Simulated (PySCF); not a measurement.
# KBe: basis, grid and Hamiltonian, part 2 of 4

PySCF 2.14.0; each run moves one setting of the base script, with the edits that it forces. Earlier steps stand in the parts before.

## (4) Def2-tzvp

Edit 2 changes basis set: sto-3g → def2-tzvp.

The input, input.py:

```python
from pyscf import gto, scf, mcscf

mol = gto.M(
    atom='K 0 0 0; Be 0 0 2.76',
    basis='def2-tzvp',
    charge=0,
    spin=1,
    verbose=4,
)
mf = scf.ROHF(mol)
mf.kernel()
mc = mcscf.CASSCF(mf, 6, 7)
mc.kernel()
mc.analyze()
mf.dip_moment()
print('orbital energies (hartree):', mf.mo_energy[..., max(0, mol.nelec[1]-3):mol.nelec[0]+3].round(4))
```

Launch:

```sh
OMP_NUM_THREADS=1 python input.py
```

Log:

```text
[... 14 set-up lines left out, the same as in an earlier log ...]
number of shells = 22
number of NR pGTOs = 93
number of NR cGTOs = 52
basis = def2-tzvp
[... 18 set-up lines left out, the same as in an earlier log ...]
init E= -613.757873150359
  HOMO = -0.0386087687892989  LUMO = 0.0329239575803468  gap/eV = 1.94650
cycle= 1 E= -613.696411673177  delta_E= 0.0615  |g|= 0.044  |ddm|= 1.28
  HOMO = -0.0604064452412247  LUMO = 0.0110264272731465  gap/eV = 1.94379
cycle= 2 E= -613.701420507388  delta_E= -0.00501  |g|= 0.0185  |ddm|=  0.6
  HOMO = -0.0557758657643443  LUMO = 0.0240525746353805  gap/eV = 2.17224
cycle= 3 E= -613.701804042736  delta_E= -0.000384  |g|= 0.00622  |ddm|= 0.143
  HOMO = -0.0531496827514113  LUMO = 0.0288118195928609  gap/eV = 2.23029
cycle= 4 E= -613.701933758568  delta_E= -0.00013  |g|= 0.00302  |ddm|= 0.0955
  HOMO = -0.0527422388245498  LUMO = 0.0298792153072414  gap/eV = 2.24824
cycle= 5 E= -613.701972484414  delta_E= -3.87e-05  |g|= 0.0017  |ddm|= 0.0317
  HOMO = -0.052926578004354  LUMO = 0.0307088894135778  gap/eV = 2.27584
cycle= 6 E= -613.701991069099  delta_E= -1.86e-05  |g|= 0.000976  |ddm|= 0.0211
  HOMO = -0.0529416813979582  LUMO = 0.0315988560465956  gap/eV = 2.30047
cycle= 7 E= -613.701998217872  delta_E= -7.15e-06  |g|= 0.000298  |ddm|= 0.018
  HOMO = -0.0528849700265388  LUMO = 0.0318648338938467  gap/eV = 2.30616
cycle= 8 E= -613.701998770326  delta_E= -5.52e-07  |g|= 6.2e-05  |ddm|= 0.00536
  HOMO = -0.0529102359648874  LUMO = 0.0319148984689262  gap/eV = 2.30821
cycle= 9 E= -613.701998782255  delta_E= -1.19e-08  |g|= 1.16e-05  |ddm|= 0.00104
  HOMO = -0.0529111358575118  LUMO = 0.0319036090626011  gap/eV = 2.30793
cycle= 10 E= -613.701998783105  delta_E= -8.51e-10  |g|= 2.06e-06  |ddm|= 0.000238
  HOMO = -0.052911819056269  LUMO = 0.0319039209859022  gap/eV = 2.30795
Extra cycle  E= -613.701998783113  delta_E= -7.73e-12  |g|= 7.45e-07  |ddm|= 1.43e-05
converged SCF energy = -613.701998783113

******** <class 'pyscf.mcscf.mc1step.CASSCF'> ********
CAS (4e+3e, 6o), ncore = 8, nvir = 38
max_cycle_macro = 50
max_cycle_micro = 4
conv_tol = 1e-07
conv_tol_grad = None
orbital rotation max_stepsize = 0.02
orbital rotation threshold for CI restart = 0.01
augmented hessian ah_max_cycle = 30
augmented hessian ah_conv_tol = 1e-12
augmented hessian ah_linear dependence = 1e-14
augmented hessian ah_level shift = 1e-08
augmented hessian ah_start_tol = 2.5
augmented hessian ah_start_cycle = 3
augmented hessian ah_grad_trust_region = 3
kf_trust_region = 3
kf_interval = 4
ci_response_space = 4
ci_grad_trust_region = 3
with_dep4 0
natorb = False
canonicalization = True
sorting_mo_energy = False
ao2mo_level = 2
internal_rotation = False
******** <class 'pyscf.fci.direct_spin1.FCISolver'> ********
max. cycles = 50
conv_tol = 1e-08
davidson only = False
linear dependence = 1e-12
level shift = 0.001
max iter space = 12
nroots = 1
pspace_size = 400
spin = None
CASCI E = -613.711580916021  S^2 = 0.7500000
Set conv_tol_grad to 0.000316228
macro iter   1 ( 21 JK    4 micro), CASSCF E = -613.731353078801  dE = -1.97721628e-02  S^2 = 0.7500000
               |grad[o]|=0.0168  |grad[c]|=0.0204  |ddm|=0.116  |maxRot[o]|=0.309
macro iter   2 ( 15 JK    4 micro), CASSCF E = -613.733992532359  dE = -2.63945356e-03  S^2 = 0.7500000
               |grad[o]|=0.015  |grad[c]|=0.0182  |ddm|=0.0182  |maxRot[o]|=0.125
macro iter   3 (  6 JK    2 micro), CASSCF E = -613.734005663870  dE = -1.31315109e-05  S^2 = 0.7500000
               |grad[o]|=0.00149  |grad[c]|=0.0023  |ddm|=0.00033  |maxRot[o]|= 0.05
macro iter   4 (  4 JK    2 micro), CASSCF E = -613.734006682937  dE = -1.01906687e-06  S^2 = 0.7500000
               |grad[o]|=0.000461  |grad[c]|=0.000205  |ddm|=4.98e-05  |maxRot[o]|= 0.01
macro iter   5 (  3 JK    1 micro), CASSCF E = -613.734007210153  dE = -5.27216002e-07  S^2 = 0.7500000
               |grad[o]|=0.000268  |grad[c]|=0.000319  |ddm|=0.00015  |maxRot[o]|=0.0124
macro iter   6 (  1 JK    1 micro), CASSCF E = -613.734007210233  dE = -8.04902811e-11  S^2 = 0.7500000
               |grad[o]|=2.72e-05  |grad[c]|=5.34e-06  |ddm|=9.51e-06  |maxRot[o]|=    0
1-step CASSCF converged in   6 macro ( 50 JK  14 micro) steps
CASSCF canonicalization
Density matrix diagonal elements [1.99999366 1.99999366 1.83956593 0.99729145 0.08157766 0.08157766]
CASSCF energy = -613.734007210233
CASCI E = -613.734007210233  E(CI) = -11.4229768759581  S^2 = 0.7500000
Natural occ [1.9999937  1.9999937  1.83962759 0.99722978 0.08157761 0.08157761]
Natural orbital (expansion on meta-Lowdin AOs) in CAS space
               #1        #2        #3        #4        #5
0 K 1s           0.00000   0.00000  -0.00061  -0.00120  -0.00000
0 K 2s           0.00000   0.00000  -0.00334  -0.00624  -0.00000
0 K 3s           0.00000   0.00000  -0.00827  -0.01677  -0.00000
0 K 4s          -0.00000  -0.00000  -0.26826  -0.91731  -0.00000
0 K 5s          -0.00000   0.00000   0.01001   0.02877  -0.00000
0 K 6s          -0.00000  -0.00000  -0.01280  -0.02329   0.00000
0 K 2px          0.00306  -0.00388  -0.00000   0.00000  -0.00003
0 K 2py         -0.00388  -0.00306  -0.00000   0.00000   0.00003
0 K 2pz          0.00000   0.00000   0.00008  -0.00011   0.00000
0 K 3px         -0.61836   0.78585  -0.00000  -0.00000   0.00233
0 K 3py          0.78585   0.61836  -0.00000  -0.00000  -0.00234
0 K 3pz         -0.00000  -0.00000   0.00246  -0.00441   0.00000
0 K 4px          0.00136  -0.00173  -0.00000   0.00000   0.09862
0 K 4py         -0.00173  -0.00136   0.00000  -0.00000  -0.09912
0 K 4pz         -0.00000  -0.00000  -0.01120   0.05921   0.00000
0 K 5px          0.00194  -0.00246  -0.00000   0.00000   0.00543
0 K 5py         -0.00246  -0.00194   0.00000  -0.00000  -0.00545
0 K 5pz          0.00000   0.00000   0.00733   0.03463  -0.00000
0 K 3dxy         0.00000   0.00000  -0.00000  -0.00000   0.00000
0 K 3dyz         0.00281   0.00221  -0.00000   0.00000   0.03190
0 K 3dz^2        0.00000   0.00000   0.03132   0.01804  -0.00000
0 K 3dxz        -0.00221   0.00281  -0.00000  -0.00000  -0.03174
0 K 3dx2-y2      0.00000  -0.00000   0.00000  -0.00000   0.00000
0 K 4dxy         0.00000  -0.00000  -0.00000  -0.00000   0.00000
0 K 4dyz         0.00181   0.00143  -0.00000   0.00000   0.03002
0 K 4dz^2       -0.00000  -0.00000   0.02045   0.03772  -0.00000
0 K 4dxz        -0.00143   0.00181  -0.00000   0.00000  -0.02987
0 K 4dx2-y2      0.00000  -0.00000  -0.00000  -0.00000   0.00000
0 K 5dxy        -0.00000  -0.00000  -0.00000  -0.00000  -0.00000
0 K 5dyz         0.00116   0.00092  -0.00000   0.00000   0.08820
0 K 5dz^2        0.00000   0.00000   0.01857   0.04311  -0.00000
0 K 5dxz        -0.00092   0.00116   0.00000  -0.00000  -0.08775
0 K 5dx2-y2      0.00000  -0.00000   0.00000  -0.00000  -0.00000
1 Be 1s         -0.00000  -0.00000   0.00932   0.00000  -0.00000
1 Be 2s         -0.00000  -0.00000  -0.95981   0.27136  -0.00000
1 Be 3s          0.00000   0.00000  -0.00328   0.18632  -0.00000
1 Be 4s         -0.00000   0.00000  -0.00168  -0.04757   0.00000
1 Be 5s         -0.00000  -0.00000  -0.00963  -0.06344   0.00000
1 Be 2px         0.00155  -0.00197   0.00000   0.00000   0.68747
1 Be 2py        -0.00197  -0.00155   0.00000  -0.00000  -0.69096
1 Be 2pz        -0.00000  -0.00000   0.06433   0.18389  -0.00000
1 Be 3px        -0.00016   0.00021  -0.00000   0.00000  -0.07122
1 Be 3py         0.00021   0.00016  -0.00000  -0.00000   0.07158
1 Be 3pz         0.00000  -0.00000  -0.00783   0.00344   0.00000
1 Be 4px         0.00001  -0.00001   0.00000  -0.00000   0.01164
1 Be 4py        -0.00001  -0.00001   0.00000   0.00000  -0.01170
1 Be 4pz        -0.00000   0.00000   0.00216  -0.00669  -0.00000
1 Be 3dxy       -0.00000  -0.00000  -0.00000  -0.00000   0.00000
1 Be 3dyz       -0.00162  -0.00127   0.00000  -0.00000  -0.01687
1 Be 3dz^2      -0.00000  -0.00000  -0.01167  -0.00315   0.00000
1 Be 3dxz        0.00127  -0.00162   0.00000   0.00000   0.01678
1 Be 3dx2-y2     0.00000   0.00000  -0.00000  -0.00000   0.00000
               #6
0 K 1s          -0.00000
0 K 2s          -0.00000
0 K 3s          -0.00000
0 K 4s          -0.00000
0 K 5s          -0.00000
0 K 6s           0.00000
0 K 2px          0.00003
0 K 2py          0.00003
0 K 2pz          0.00000
0 K 3px         -0.00234
0 K 3py         -0.00233
0 K 3pz          0.00000
0 K 4px         -0.09912
0 K 4py         -0.09862
0 K 4pz          0.00000
0 K 5px         -0.00545
0 K 5py         -0.00543
0 K 5pz         -0.00000
0 K 3dxy        -0.00000
0 K 3dyz         0.03174
0 K 3dz^2       -0.00000
0 K 3dxz         0.03190
0 K 3dx2-y2      0.00000
0 K 4dxy        -0.00000
0 K 4dyz         0.02987
0 K 4dz^2       -0.00000
0 K 4dxz         0.03002
0 K 4dx2-y2     -0.00000
0 K 5dxy         0.00000
0 K 5dyz         0.08775
0 K 5dz^2       -0.00000
0 K 5dxz         0.08820
0 K 5dx2-y2      0.00000
1 Be 1s         -0.00000
1 Be 2s         -0.00000
1 Be 3s         -0.00000
1 Be 4s          0.00000
1 Be 5s          0.00000
1 Be 2px        -0.69096
1 Be 2py        -0.68747
1 Be 2pz        -0.00000
1 Be 3px         0.07158
1 Be 3py         0.07122
1 Be 3pz         0.00000
1 Be 4px        -0.01170
1 Be 4py        -0.01164
1 Be 4pz        -0.00000
1 Be 3dxy       -0.00000
1 Be 3dyz       -0.01678
1 Be 3dz^2       0.00000
1 Be 3dxz       -0.01687
1 Be 3dx2-y2     0.00000
<mo_coeff-mcscf|mo_coeff-hf>  1      1        1.00000000
<mo_coeff-mcscf|mo_coeff-hf>  2      2        0.99999997
<mo_coeff-mcscf|mo_coeff-hf>  3      3        0.99999997
<mo_coeff-mcscf|mo_coeff-hf>  4      4        0.98356887
<mo_coeff-mcscf|mo_coeff-hf>  5      5        0.98356887
<mo_coeff-mcscf|mo_coeff-hf>  6      6        0.99993254
<mo_coeff-mcscf|mo_coeff-hf>  7      7        0.99999451
<mo_coeff-mcscf|mo_coeff-hf>  8      8        0.99960985
<mo_coeff-mcscf|mo_coeff-hf>  9      9        0.99998787
<mo_coeff-mcscf|mo_coeff-hf>  10     10       0.99998787
<mo_coeff-mcscf|mo_coeff-hf>  11     11       0.99898634
<mo_coeff-mcscf|mo_coeff-hf>  12     12       0.99608169
<mo_coeff-mcscf|mo_coeff-hf>  13     13       0.80848699
<mo_coeff-mcscf|mo_coeff-hf>  14     14       0.80848699
<mo_coeff-mcscf|mo_coeff-hf>  15     15       0.99536528
<mo_coeff-mcscf|mo_coeff-hf>  16     17       0.85127767
<mo_coeff-mcscf|mo_coeff-hf>  17     18       0.85127767
<mo_coeff-mcscf|mo_coeff-hf>  18     16       0.98703512
<mo_coeff-mcscf|mo_coeff-hf>  19     19       0.98583935
<mo_coeff-mcscf|mo_coeff-hf>  20     20       0.88903685
<mo_coeff-mcscf|mo_coeff-hf>  20     21       0.45782713
<mo_coeff-mcscf|mo_coeff-hf>  21     20      -0.45782713
<mo_coeff-mcscf|mo_coeff-hf>  21     21       0.88903685
<mo_coeff-mcscf|mo_coeff-hf>  22     22       0.99921791
<mo_coeff-mcscf|mo_coeff-hf>  23     23       0.96252628
<mo_coeff-mcscf|mo_coeff-hf>  24     24       0.96252628
<mo_coeff-mcscf|mo_coeff-hf>  25     25       0.99958108
<mo_coeff-mcscf|mo_coeff-hf>  26     26       0.90085805
<mo_coeff-mcscf|mo_coeff-hf>  27     27       0.90085805
<mo_coeff-mcscf|mo_coeff-hf>  28     28       0.99957380
<mo_coeff-mcscf|mo_coeff-hf>  29     29       0.60679798
<mo_coeff-mcscf|mo_coeff-hf>  29     30       0.79485279
<mo_coeff-mcscf|mo_coeff-hf>  30     29       0.79485279
<mo_coeff-mcscf|mo_coeff-hf>  30     30      -0.60679798
<mo_coeff-mcscf|mo_coeff-hf>  31     31       0.40096900
<mo_coeff-mcscf|mo_coeff-hf>  31     32       0.88049907
<mo_coeff-mcscf|mo_coeff-hf>  32     31       0.88049907
<mo_coeff-mcscf|mo_coeff-hf>  32     32      -0.40096900
<mo_coeff-mcscf|mo_coeff-hf>  33     33       0.99973789
<mo_coeff-mcscf|mo_coeff-hf>  34     34       0.92721469
<mo_coeff-mcscf|mo_coeff-hf>  35     35       0.92721469
<mo_coeff-mcscf|mo_coeff-hf>  36     36       0.99979011
<mo_coeff-mcscf|mo_coeff-hf>  37     37       0.98816649
<mo_coeff-mcscf|mo_coeff-hf>  38     38       0.98816649
<mo_coeff-mcscf|mo_coeff-hf>  39     39       0.99969560
<mo_coeff-mcscf|mo_coeff-hf>  40     40      -0.63166635
<mo_coeff-mcscf|mo_coeff-hf>  40     41       0.77516064
<mo_coeff-mcscf|mo_coeff-hf>  41     40       0.77516064
<mo_coeff-mcscf|mo_coeff-hf>  41     41       0.63166635
<mo_coeff-mcscf|mo_coeff-hf>  42     42       0.99997854
<mo_coeff-mcscf|mo_coeff-hf>  43     43       0.99997494
<mo_coeff-mcscf|mo_coeff-hf>  44     45       0.98403382
<mo_coeff-mcscf|mo_coeff-hf>  45     44       0.98403382
<mo_coeff-mcscf|mo_coeff-hf>  46     46       0.96098180
<mo_coeff-mcscf|mo_coeff-hf>  47     47       0.96098180
<mo_coeff-mcscf|mo_coeff-hf>  48     48       0.99999041
<mo_coeff-mcscf|mo_coeff-hf>  49     49       0.96736977
<mo_coeff-mcscf|mo_coeff-hf>  50     50       0.96736977
<mo_coeff-mcscf|mo_coeff-hf>  51     51       0.99999992
<mo_coeff-mcscf|mo_coeff-hf>  52     52       0.99999994
** Largest CI components **
  [alpha occ-orbitals] [beta occ-orbitals]            CI coefficient
  [0 1 2 3]            [0 1 2]                        -0.958031799152
  [0 1 3 4]            [0 1 4]                        -0.197813100207
  [0 1 3 5]            [0 1 5]                        -0.197813100207
 ** Mulliken pop on meta-lowdin orthogonal AOs  **
 ** Mulliken pop  **
pop of  0 K 1s            2.00000
pop of  0 K 2s            1.99995
pop of  0 K 3s            1.99961
pop of  0 K 4s            0.97233
pop of  0 K 5s            0.00108
pop of  0 K 6s            0.00087
pop of  0 K 2px           2.00000
pop of  0 K 2py           2.00000
pop of  0 K 2pz           2.00000
pop of  0 K 3px           1.99990
pop of  0 K 3py           1.99990
pop of  0 K 3pz           1.99943
pop of  0 K 4px           0.00160
pop of  0 K 4py           0.00160
pop of  0 K 4pz           0.00373
pop of  0 K 5px           0.00003
pop of  0 K 5py           0.00003
pop of  0 K 5pz           0.00136
pop of  0 K 3dxy          0.00000
pop of  0 K 3dyz          0.00019
pop of  0 K 3dz^2         0.00218
pop of  0 K 3dxz          0.00019
pop of  0 K 3dx2-y2       0.00000
pop of  0 K 4dxy          0.00000
pop of  0 K 4dyz          0.00016
pop of  0 K 4dz^2         0.00224
pop of  0 K 4dxz          0.00016
pop of  0 K 4dx2-y2       0.00000
pop of  0 K 5dxy          0.00000
pop of  0 K 5dyz          0.00127
pop of  0 K 5dz^2         0.00251
pop of  0 K 5dxz          0.00127
pop of  0 K 5dx2-y2       0.00000
pop of  1 Be 1s           1.99999
pop of  1 Be 2s           1.76836
pop of  1 Be 3s           0.03469
pop of  1 Be 4s           0.00226
pop of  1 Be 5s           0.00418
pop of  1 Be 2px          0.07752
pop of  1 Be 2py          0.07752
pop of  1 Be 2pz          0.04161
pop of  1 Be 3px          0.00083
pop of  1 Be 3py          0.00083
pop of  1 Be 3pz          0.00015
pop of  1 Be 4px          0.00002
pop of  1 Be 4py          0.00002
pop of  1 Be 4pz          0.00005
pop of  1 Be 3dxy         0.00000
pop of  1 Be 3dyz         0.00005
pop of  1 Be 3dz^2        0.00029
pop of  1 Be 3dxz         0.00005
pop of  1 Be 3dx2-y2      0.00000
 ** Mulliken atomic charges  **
charge of    0K =      0.00844
charge of    1Be =     -0.00844
Mulliken spin population analysis on meta-Lowdin AOs:
 ** Mulliken pop on meta-lowdin orthogonal AOs  **
 ** Mulliken pop  **
pop of  0 K 1s            0.00000
pop of  0 K 2s            0.00004
pop of  0 K 3s            0.00029
pop of  0 K 4s            0.85412
pop of  0 K 5s            0.00084
pop of  0 K 6s            0.00056
pop of  0 K 2px          -0.00000
pop of  0 K 2py          -0.00000
pop of  0 K 2pz           0.00000
pop of  0 K 3px           0.00000
pop of  0 K 3py           0.00000
pop of  0 K 3pz           0.00002
pop of  0 K 4px           0.00000
pop of  0 K 4py           0.00000
pop of  0 K 4pz           0.00345
pop of  0 K 5px           0.00000
pop of  0 K 5py           0.00000
pop of  0 K 5pz           0.00121
pop of  0 K 3dxy          0.00000
pop of  0 K 3dyz          0.00000
pop of  0 K 3dz^2         0.00036
pop of  0 K 3dxz          0.00000
pop of  0 K 3dx2-y2       0.00000
pop of  0 K 4dxy          0.00000
pop of  0 K 4dyz          0.00000
pop of  0 K 4dz^2         0.00147
pop of  0 K 4dxz          0.00000
pop of  0 K 4dx2-y2       0.00000
pop of  0 K 5dxy          0.00000
pop of  0 K 5dyz          0.00000
pop of  0 K 5dz^2         0.00190
pop of  0 K 5dxz          0.00000
pop of  0 K 5dx2-y2       0.00000
pop of  1 Be 1s           0.00000
pop of  1 Be 2s           0.06033
pop of  1 Be 3s           0.03456
pop of  1 Be 4s           0.00226
pop of  1 Be 5s           0.00405
pop of  1 Be 2px          0.00000
pop of  1 Be 2py          0.00000
pop of  1 Be 2pz          0.03445
pop of  1 Be 3px          0.00000
pop of  1 Be 3py          0.00000
pop of  1 Be 3pz          0.00001
pop of  1 Be 4px          0.00000
pop of  1 Be 4py          0.00000
pop of  1 Be 4pz          0.00004
pop of  1 Be 3dxy         0.00000
pop of  1 Be 3dyz         0.00000
pop of  1 Be 3dz^2        0.00001
pop of  1 Be 3dxz         0.00000
pop of  1 Be 3dx2-y2      0.00000
 ** Mulliken atomic charges  **
charge of    0K =     18.13573
charge of    1Be =      3.86427
spop of 0 K 1s          0.00000
spop of 0 K 2s          0.00004
spop of 0 K 3s          0.00029
spop of 0 K 4s          0.85412
spop of 0 K 5s          0.00084
spop of 0 K 6s          0.00056
spop of 0 K 2px        -0.00000
spop of 0 K 2py        -0.00000
spop of 0 K 2pz         0.00000
spop of 0 K 3px         0.00000
spop of 0 K 3py         0.00000
spop of 0 K 3pz         0.00002
spop of 0 K 4px         0.00000
spop of 0 K 4py         0.00000
spop of 0 K 4pz         0.00345
spop of 0 K 5px         0.00000
spop of 0 K 5py         0.00000
spop of 0 K 5pz         0.00121
spop of 0 K 3dxy        0.00000
spop of 0 K 3dyz        0.00000
spop of 0 K 3dz^2       0.00036
spop of 0 K 3dxz        0.00000
spop of 0 K 3dx2-y2     0.00000
spop of 0 K 4dxy        0.00000
spop of 0 K 4dyz        0.00000
spop of 0 K 4dz^2       0.00147
spop of 0 K 4dxz        0.00000
spop of 0 K 4dx2-y2     0.00000
spop of 0 K 5dxy        0.00000
spop of 0 K 5dyz        0.00000
spop of 0 K 5dz^2       0.00190
spop of 0 K 5dxz        0.00000
spop of 0 K 5dx2-y2     0.00000
spop of 1 Be 1s         0.00000
spop of 1 Be 2s         0.06033
spop of 1 Be 3s         0.03456
spop of 1 Be 4s         0.00226
spop of 1 Be 5s         0.00405
spop of 1 Be 2px        0.00000
spop of 1 Be 2py        0.00000
spop of 1 Be 2pz        0.03445
spop of 1 Be 3px        0.00000
spop of 1 Be 3py        0.00000
spop of 1 Be 3pz        0.00001
spop of 1 Be 4px        0.00000
spop of 1 Be 4py        0.00000
spop of 1 Be 4pz        0.00004
spop of 1 Be 3dxy       0.00000
spop of 1 Be 3dyz       0.00000
spop of 1 Be 3dz^2      0.00001
spop of 1 Be 3dxz       0.00000
spop of 1 Be 3dx2-y2    0.00000
Mulliken atomic spins:
spin of  0K =      0.86427
spin of  1Be =      0.13573
Dipole moment(X, Y, Z, Debye): -0.00000, -0.00000,  0.99284
orbital energies (hartree): [-0.9517 -0.9517 -0.3307 -0.0529  0.0319  0.0319  0.036 ]
```

It took 3.5 s on 1 thread of Intel Xeon Platinum 8259CL at 2.50GHz, shared host.

Result: E(SCF) = -613.701999 Eh, 10 cycles, E(CAS) − E(SCF) = -0.03201 Eh, μ = 0.99 D (reversed against the base) (of the SCF density).

Natural occupations of the active orbitals: 2.00, 2.00, 1.84, 1.00, 0.08, 0.08. 1 lie more than 0.1 from a whole number, so several configurations matter.

(Continued in part 3 of 4.)
